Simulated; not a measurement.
# Y (diamond type): how the settings move a single-point run

Question: which choices in the input matter for Y (diamond type)?

Program: an electronic-structure code. Level of theory: reference: DFT, PBEsol, PAW with the program's default frozen-core files, scalar-relativistic. These are calculated values, not measurements.

1 further run of the same task is left out (it didn't finish). Runs told in other sessions of the task aren't counted.

## (1) The system as given

Symmetry: Fd-3m, No. 227, cubic system. Conventional cell: a = 6.283 Å, b = 6.283 Å, c = 6.283 Å, α = 90.00°, β = 90.00°, γ = 90.00°. Y (site symmetry -43m) has 4 Y at 2.72 Å in its first shell of neighbours.

As a file:

```cif
data_structure
_symmetry_space_group_name_H-M 'Fd-3m:1'
_symmetry_Int_Tables_number 227
_cell_length_a 6.2833
_cell_length_b 6.2833
_cell_length_c 6.2833
_cell_angle_alpha 90.000
_cell_angle_beta 90.000
_cell_angle_gamma 90.000
_cell_volume 248.06
loop_
_atom_site_label
_atom_site_type_symbol
_atom_site_symmetry_multiplicity
_atom_site_Wyckoff_symbol
_atom_site_fract_x
_atom_site_fract_y
_atom_site_fract_z
_atom_site_occupancy
Y1 Y 8 b 0.00000 0.50000 0.00000 1
```

## (2) The reference run

Input file input.yaml:

```yaml
crystal:
  lattice:
    - [0.0, 3.141628119, 3.141628119]
    - [3.141628119, 0.0, 3.141628119]
    - [3.141628119, 3.141628119, 0.0]
  atoms:
    - { symbol: "Y", position: [-0.125, -0.125, -0.125] }
    - { symbol: "Y", position: [0.125, 0.125, 0.125] }
kpoints:
  mp_grid: { grid: [10, 10, 10] }
scf:
  occupations: { method: fermi_dirac, width: 0.08 }
hamiltonian:
  xc: pbesol
  pseudopotentials: { kind: paw }
output:
  forces: true
  stress: true
  eigenvalues: true
  populations: true
  write_density: true
  write_potential: true
  elf: true
  volumetric_format: npy
```

Launch:

```bash
> dft run input.yaml --threads 1 --pin off --max-ram 2048MiB --backend cpu --events-out ev --progress --plain --runs-dir out
```

From the output:

```text
[...]
Basis set: ecut = 420 eV, 1243 PW (Γ), exchange–correlation on 60×60×60 points (8 copies of the dense FFT grid, shifted against one another)
[...]
k-points: 47 of 1000
[...]
SCF iter   1: F=—  HF=-7586.015922 eV  |F-HF|=—  |Δ(HF+E_count)|=         —  Δρ=5.13e-3  dr2=8.36e-3  ethr=1.77e-3  ⟨swp⟩=4.5  Hψ=3432  notcnv=0
preconditioner: auto → Kerker (q_TF=auto, 2.296 Å⁻¹)  [metal: Δε(μ)=0.017 eV  Ē_g=2.364 eV  σ=0.080 eV  W_gap=0.05  n_scr=14 (ndim 8)  ℏωp=11.6 eV  f_vac=0.000  D(μ)=3.55/eV (n_scr^D=26)]
SCF iter   2: F=—  HF=-7586.014110 eV  |F-HF|=—  |Δ(HF+E_count)|=   1.81e-3  Δρ=2.74e-3  dr2=2.25e-3  ethr=3.80e-5  ⟨swp⟩=2.1  Hψ=1397  notcnv=0
[...]
SCF iter   5: F=-7586.013964 eV  HF=-7586.013964 eV  |F-HF|=1.44e-9  |Δ(HF+E_count)|=   2.51e-7  Δρ=1.20e-5  dr2=9.01e-8  ethr=6.21e-9  ⟨swp⟩=2.0  Hψ=1253  notcnv=0
SCF iter   6: F=-7586.013964 eV  HF=-7586.013964 eV  |F-HF|=1.25e-9  |Δ(HF+E_count)|=   9.54e-9  Δρ=2.85e-6  dr2=5.76e-9  ethr=4.10e-10  ⟨swp⟩=5.9  Hψ=3967  notcnv=0
[...]
SCF converged after 6 iterations
Free energy (F): -7586.013964 eV
[...]
E sigma→0 (E₀):  -7585.977174 eV
[...]
Fermi energy:    9.489384 eV
[...]
  P = ⅓ Tr σ = 2.9459 GPa (29.459 kbar)
[...]
```

Run time: 3.1 s. Hardware: 1 thread of Arm Neoverse V2, shared host; peak memory 0.33 GiB.

## (3) Changing settings: chi_scale 0.3

Edit input.yaml of step 2 so:

```diff
@@ -12,2 +12,3 @@
   occupations: { method: fermi_dirac, width: 0.08 }
+  initial_density: { chi_scale: 0.3 }
 hamiltonian:
@@ -20,5 +21 @@
   populations: true
-  write_density: true
-  write_potential: true
-  elf: true
-  volumetric_format: npy
```

Launch:

```bash
> dft run input.yaml --threads 1 --pin off --max-ram 2048MiB --backend cpu --events-out ev --progress --plain --runs-dir out
```

What it wrote (excerpt; [...] marks lines left out):

```text
[...]
Pseudopotentials: kind: paw
Pseudopotential: Y, paw, valence charge 11, recommended cutoff 420 eV (normal)
Functional definition: PBEsol
[...]
Crystal: 2 atoms, lattice volume = 62.015 Å³
Basis set: ecut = 420 eV, 1243 PW (Γ), exchange–correlation on 60×60×60 points (8 copies of the dense FFT grid, shifted against one another)
Bands: 15, of which v1, the nominal top of the filled ones, is band 11 counted from 1 (10 counted from 0)
Symmetry: 48 space group operations
Space group: Fd-3m (ITA 227), of the structure as read, at distance tolerance 4.0e-5 Å
k-points: 47 of 1000
[...]
SCF iter   1: F=—  HF=-7586.055802 eV  |F-HF|=—  |Δ(HF+E_count)|=         —  Δρ=2.03e-2  dr2=1.40e-1  ethr=3.10e-3  ⟨swp⟩=4.7  Hψ=3317  notcnv=0
[...]
SCF iter   6: F=-7586.013964 eV  HF=-7586.013964 eV  |F-HF|=4.15e-8  |Δ(HF+E_count)|=   1.21e-6  Δρ=1.25e-5  dr2=6.94e-8  ethr=4.55e-10  ⟨swp⟩=4.2  Hψ=3215  notcnv=0
[...]
SCF converged after 6 iterations
Free energy (F): -7586.013964 eV
[...]
E sigma→0 (E₀):  -7585.977173 eV
Entropy (-TS):   -0.073582 eV (-36.791 meV/atom)
Fermi energy:    9.489340 eV
[...]
--- Forces (eV/Å), atoms counted from 1 ---
  atom   1  Y     -0.00000000    -0.00000000     0.00000000
  atom   2  Y     -0.00000000    -0.00000000     0.00000000
[...]
--- Stress (GPa, compression-positive) ---
        2.945817       0.000000      -0.000000
       -0.000000       2.945817      -0.000000
       -0.000000       0.000000       2.945817
  P = ⅓ Tr σ = 2.9458 GPa (29.458 kbar)
--- Band table (eV; the first three rows and the last of 47) ---
  k-point 0: bands = ["-33.5716", "-32.6900", "-13.9873", "-13.9873", "-13.9873", "-12.6393", "-12.6393", "-12.6393", "5.5861", "9.0158", "9.0158", "10.2311", "10.2311", "10.2311", "12.3308"]
[...]
--- Löwdin populations: 2 sites ---
  site symbol       q [e]
     0      Y     10.9859
     1      Y     10.9859
  spilling = 0.001283 (of n_electrons = 22.000000)
```

Wall time 2.8 s (1 thread of Arm Neoverse V2, shared host); peak memory 0.31 GiB.

Energy and cycle count are those of the reference, so the change (start) left the result and the number of cycles as they were.

## (4) Changing settings: mixing.algorithm msr1, mixing.beta 0.9, mixing.ndim 2, ecutrho_ratio 9

Edit input.yaml of step 2 so:

```diff
@@ -12,2 +12,3 @@
   occupations: { method: fermi_dirac, width: 0.08 }
+  mixing: { algorithm: msr1, beta: 0.9, ndim: 2 }
 hamiltonian:
@@ -20,5 +21,3 @@
   populations: true
-  write_density: true
-  write_potential: true
-  elf: true
-  volumetric_format: npy
+basis:
+  ecutrho_ratio: 9
```

Launch:

```bash
> dft run input.yaml --threads 1 --pin off --max-ram 2048MiB --backend cpu --events-out ev --progress --plain --runs-dir out
```

What it wrote (excerpt; [...] marks lines left out):

```text
[...]
[... 3 set-up lines as earlier in the session ...]
[...]
Crystal: 2 atoms, lattice volume = 62.015 Å³
Basis set: ecut = 420 eV, 1243 PW (Γ), exchange–correlation on 90×90×90 points (8 copies of the dense FFT grid, shifted against one another)
Bands: 15, of which v1, the nominal top of the filled ones, is band 11 counted from 1 (10 counted from 0)
[... 2 set-up lines as earlier in the session ...]
k-points: 47 of 1000
[...]
SCF iter   1: F=—  HF=-7586.015942 eV  |F-HF|=—  |Δ(HF+E_count)|=         —  Δρ=5.15e-3  dr2=8.37e-3  ethr=1.77e-3  ⟨swp⟩=4.5  Hψ=3432  notcnv=0
[...]
SCF iter   6: F=-7586.013964 eV  HF=-7586.013964 eV  |F-HF|=2.73e-10  |Δ(HF+E_count)|=   2.30e-9  Δρ=2.08e-6  dr2=2.50e-9  ethr=2.42e-10  ⟨swp⟩=2.0  Hψ=2267  notcnv=0
[...]
SCF converged after 6 iterations
Free energy (F): -7586.013964 eV
[...]
E sigma→0 (E₀):  -7585.977174 eV
Entropy (-TS):   -0.073581 eV (-36.791 meV/atom)
Fermi energy:    9.489369 eV
[...]
--- Forces (eV/Å), atoms counted from 1 ---
  atom   1  Y     -0.00000000     0.00000000     0.00000000
  atom   2  Y     -0.00000000     0.00000000    -0.00000000
[...]
--- Stress (GPa, compression-positive) ---
        2.945897      -0.000000       0.000000
       -0.000000       2.945897       0.000000
       -0.000000      -0.000000       2.945897
  P = ⅓ Tr σ = 2.9459 GPa (29.459 kbar)
--- Band table (eV; the first three rows and the last of 47) ---
  k-point 0: bands = ["-33.5715", "-32.6900", "-13.9872", "-13.9872", "-13.9872", "-12.6392", "-12.6392", "-12.6392", "5.5861", "9.0159", "9.0159", "10.2312", "10.2312", "10.2312", "12.3308"]
[...]
--- Löwdin populations: 2 sites ---
  site symbol       q [e]
     0      Y     10.9859
     1      Y     10.9859
  spilling = 0.001283 (of n_electrons = 22.000000)
```

Run time: 2.9 s. Hardware: 1 thread of Arm Neoverse V2, shared host; peak memory 0.37 GiB.

Changing the mixing and numerical grids hardly moves the energy: 0.0 meV/atom.

## (5) Side by side

| run | ending | energy change | pressure (GPa) | gap (eV) | force (eV/Å) | cycles | time |
| --- | --- | --- | --- | --- | --- | --- | --- |
| reference | converged | 0 | 2.9 | 0.00 | 0.00 | 6 | 3.1 s |
| 1: chi_scale 0.3 | converged | 0.0 meV/atom | 2.9 | 0.00 | 0.00 | 6 | 2.8 s |
| 2: mixing.algorithm msr1, mixing.beta 0.9, mixing.ndim 2, ecutrho_ratio 9 | converged | 0.0 meV/atom | 2.9 | 0.00 | 0.00 | 6 | 2.9 s |

Times don't compare one to one where runs were asked for different outputs or read a saved state (see the inputs); cycles may leave out searches for a lower state.

Residual by cycle in the longest SCF loop of each run; runs are numbered as in the table. The quantity is the density residual dr2, in eV.

| cycle | reference | run 1 | run 2 |
| --- | --- | --- | --- |
| 1 | 0.00836 | 0.14 | 0.00837 |
| 2 | 0.00225 | 0.0501 | 2.4e-4 |
| 3 | 2.9e-5 | 0.00202 | 1.1e-5 |
| 4 | 1.4e-6 | 6.9e-5 | 5.7e-7 |
| 5 | 9.0e-8 | 2.7e-6 | 5.3e-8 |
| 6 | 5.8e-9 | 6.9e-8 | 2.5e-9 |

**Reading.** Of the converged runs whose energies compare with the reference's, none moves it noticeably.
